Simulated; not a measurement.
# SiH₆O₂ (built from SMILES O.O[SiH3]): search for a transition state

Aim: find the saddle point of a four-centre ligand exchange that is to form Si1–O7, H2–H6 and break Si1–H2, H6–O7, prove it by its vibrations, and relax downhill on both sides to see what it joins.

Method: PBE0-D4, def2-SVP first, then def2-TZVP; program: unnamed code, Gaussian basis.

31 further runs of the same task are left out: 31 set aside as unsound or not needed.

## (1) Starting geometry

The guess: 9 atoms, charge 0, spin multiplicity 1.

Atoms are counted from 1 here; the program's logs count them from 0.

Bond lengths: Si1–H3 1.447 Å, Si1–H4 1.456 Å, Si1–O5 1.629 Å, O5–H8 0.954 Å, O7–H9 0.966 Å. Angles: H3–Si1–H4 127.0°, H3–Si1–O5 95.0°, H4–Si1–O5 106.1°, Si1–O5–H8 124.2°.

Coordinates:

```xyz
9

Si   -0.59090   -0.34000    0.22540
H     0.76450   -1.59780   -0.10490
H    -1.45860   -1.03500   -0.70080
H    -0.45940   -0.58630    1.65460
O    -1.34940    1.09460    0.08150
H     1.42550   -0.95180   -0.42790
O     1.23660    0.31800   -0.46590
H    -1.06070    1.89910    0.50590
H     1.49230    1.19930   -0.76810
```

Distances that are to change: Si1–O7 2.06 Å, H2–H6 0.98 Å, Si1–H2 1.88 Å, H6–O7 1.28 Å.

## (2) Constrained relaxation of the guess

File hold/in.yaml:

```yaml
crystal:
  periodic: [false, false, false]
  atoms:
    - {symbol: Si, position_ang: [-0.590900, -0.340000, 0.225400]}
    - {symbol: H, position_ang: [0.764500, -1.597800, -0.104900]}
    - {symbol: H, position_ang: [-1.458600, -1.035000, -0.700800]}
    - {symbol: H, position_ang: [-0.459400, -0.586300, 1.654600]}
    - {symbol: O, position_ang: [-1.349400, 1.094600, 0.081500]}
    - {symbol: H, position_ang: [1.425500, -0.951800, -0.427900]}
    - {symbol: O, position_ang: [1.236600, 0.318000, -0.465900]}
    - {symbol: H, position_ang: [-1.060700, 1.899100, 0.505900]}
    - {symbol: H, position_ang: [1.492300, 1.199300, -0.768100]}
basis:
  gaussian: {orbitals: def2-SVP}
hamiltonian: {xc: pbe0, dispersion: d4}
relax: {f_tol: 0.08, max_steps: 120, escape_saddle: false, constraints: [{distance: [0, 6]}, {distance: [1, 5]}, {distance: [0, 1]}, {distance: [5, 6]}]}
```

No record of the launch command was kept for these runs.

Further steps of the session: Saddle search in the small basis; Saddle search in triple zeta; Vibrations at the point found; Relaxing after a step of 0.30 Å one way along the mode; Relaxing after a step of 0.30 Å the other way along the mode.

Q: Predict the outcome of this session. Wanted: imaginary mode; barrier from the start side; barrier from the end side; energy of the step; pairs that change; zero-point energy at the saddle.

The runs gave:

| quantity | value |
| --- | --- |
| imaginary mode | 1071i cm⁻¹ |
| barrier from the start side | 1.590 eV |
| barrier from the end side | 2.265 eV |
| energy of the step | -0.676 eV |
| pairs that change | Si1–O7 formed, H2–H6 formed, Si1–H2 broken, H6–O7 broken |
| zero-point energy at the saddle | 1.634 eV |

What this shows: One imaginary mode, 1071i cm⁻¹, makes this a first-order saddle. Going downhill both ways gives the intended start and end. At PBE0-D4/def2-TZVP the electronic barrier is 1.590 eV, about 62 kT at 298 K, and the step runs 0.676 eV downhill. With so stiff a mode tunnelling counts: Wigner's rough correction is a factor of 2.1 at 298 K. A step off the saddle overshot and began above it in energy, so the link to its end is likely but not proven. Lower complexes than these ends may exist.

Cost: 135 of the runs behind this (inputs of 2 to 9 atoms) needed 0.1 s to 3.1 min of wall time each (median 2.3 s), on 2 threads (processor not recorded). Among them: PBE0-D4/def2-TZVPP (7 runs, 2 to 9 atoms), 0.15 to 3.1 s each; PBE0-D4/def2-TZVP relaxation (4 runs, 2 to 7 atoms), 0.2 to 13 s each; PBE0-D4/def2-SVP (9 atoms), 13 s; PBE0-D4/def2-TZVP vibrational analysis (7 runs, 2 to 9 atoms), 0.3 to 85 s each; PBE0-D4/def2-TZVP (2 runs, 9 atoms), 2.1 to 3.1 min each. The times give a sense of scale, and aren't a controlled comparison. The program was a development build.
